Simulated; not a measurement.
# MoRh: one candidate structure, part 2 of 2

Aim: relax MoRh from this start, CuAu (L1_0) type (P4/mmm, No. 123), and see where it ends.

DFT PBE, scalar-relativistic, plane waves, PAW. Earlier steps stand in the parts before.

## (4) Variant: starting moments, n_extra_bands 8, spin_polarized true

The input, input.yaml:

```yaml
crystal:
  lattice:
    - [2.7441097228, 0.0, 0.0]
    - [0.0, 2.7441097228, 0.0]
    - [0.0, 0.0, 3.9139035192]
  atoms:
    - { symbol: Mo, position: [0.5, 0.5, 0.5], spin: 2.0 }
    - { symbol: Rh, position: [0.0, 0.0, 0.0], spin: 3.0 }
basis:
  ecutwfc: 420
kpoints:
  mp_grid: { grid: [20, 20, 16] }
hamiltonian:
  xc: pbe
scf:
  occupations: { method: gaussian, width: 0.1 }
  n_extra_bands: 8
output:
  forces: true
  eigenvalues: true
  stress: true
magnetization:
  spin_polarized: true
```

Run with:

```console
$ dft run input.yaml --threads 1 --pin off --max-ram 2560MiB --backend cpu --events-out ev --progress --plain --runs-dir out
```

What it wrote (excerpt; [...] marks lines left out):

```text
Warning: RAYON_NUM_THREADS=1 ignored (pool sized by the plan → 1); use --threads N
scf.n_extra_bands = 8 over 16 filled bands (N_el = 31.0): the run solves 24 bands
[...]
Pseudopotentials: kind: paw
Pseudopotential: Mo, paw, valence charge 14, recommended cutoff 420 eV (normal), Mo.paw
Pseudopotential: Rh, paw, valence charge 17, recommended cutoff 420 eV (normal), Rh.paw
Functional definition: PBE
[...]
Crystal: 2 atoms, lattice volume = 29.472 Å³
Basis set: ecut = 420 eV, 585 PW (Γ), exchange–correlation on 40×40×54 points (8 copies of the dense FFT grid, shifted against one another)
Bands: 24, of which v1, the nominal top of the filled ones, is band 16 counted from 1 (15 counted from 0)
Symmetry: 16 space group operations
Space group: P4/mmm (ITA 123), of the structure as read, at distance tolerance 3.1e-5 Å
Magnetic group: BNS 123.339 (UNI 999), of the structure as read, at distance tolerance 3.1e-5 Å
k-points: 594 of 6400
[...]
Starting moments: Σ|m| = 5 μB on 2 of 2 sites
[...]
WARN: the starting moments were not kept: the SCF closed with an absolute magnetisation of 1.2e-6 μB, where they sum to 5 μB in size (2 sites). That is at most 0.1 of that sum. Measured as dr2_m measures the in/out step, that magnetisation stands 2.6e-13 eV from none, at or under the [...]
SCF converged after 11 iterations
Magnetization: -0.0000 μB (15.5000 up, 15.5000 down)
Absolute magnetization: 0.0000 μB (∫|ρ↑−ρ↓|, with the PAW one-centre terms)
Spin contamination: 0.0000 ħ² per cell (⟨S²⟩ above its minimum at these occupations)
Per-site moments (μB) at R_I (Å): [(3.560230848848482e-7, 1.1319452606550002), (-6.457957175548369e-8, 1.1319452606550002)]
Free energy (F): -11359.288519 eV
[...]
E sigma→0 (E₀):  -11359.286248 eV
Entropy (-TS):   -0.004543 eV (-2.271 meV/atom)
Fermi energy:    21.549193 eV
[...]
--- Forces (eV/Å), atoms counted from 1 ---
  atom   1  Mo     0.00000000    -0.00000000     0.00000000
  atom   2  Rh     0.00000000     0.00000000     0.00000000
[...]
--- Stress (GPa, compression-positive) ---
        0.019285       0.000000       0.000000
        0.000000       0.019285       0.000000
        0.000000       0.000000       0.032255
  P = ⅓ Tr σ = 0.0236 GPa (0.236 kbar)
--- Band table (eV; the first three rows and the last of 1188) ---
[... band rows left out ...]
[...]
```

Run time: 62 s. Hardware: 1 thread of Arm Neoverse V1, shared host; peak memory 0.83 GiB.

```
    run     ending  energy change  pressure (GPa)  gap (eV)  force (eV/Å)  cycles  time
 step 3  converged              0             0.0      0.00          0.00       -  96 s
variant  converged   0.0 meV/atom             0.0      0.00          0.00      11  62 s
```

With the changed spin polarisation and band count the energy stays within 0.5 meV/atom: no moment survives, so both runs end on the same non-magnetic state.

## (5) Results

This closing draws on all 2 parts. Changes of volume or cell count from the first structure of part 1.

Formation energies count from the elements, computed with the same settings in runs not shown here.

```
                          quantity                                                                      value
                              cell  a = 2.744 Å, b = 2.744 Å, c = 3.914 Å, α = 90.00°, β = 90.00°, γ = 90.00°
                       space group                                                           P4/mmm (No. 123)
                            volume                                                              14.74 Å³/atom
                   gap on the mesh                                                               none (metal)
formation energy from the elements                                                             -0.187 eV/atom
```

**Reading.** The space group stayed P4/mmm, and from the first guess the volume went from 14.88 to 14.74 Å³/atom. With -0.19 eV/atom it lies under the elements, which doesn't yet make it stable against other compounds of them.
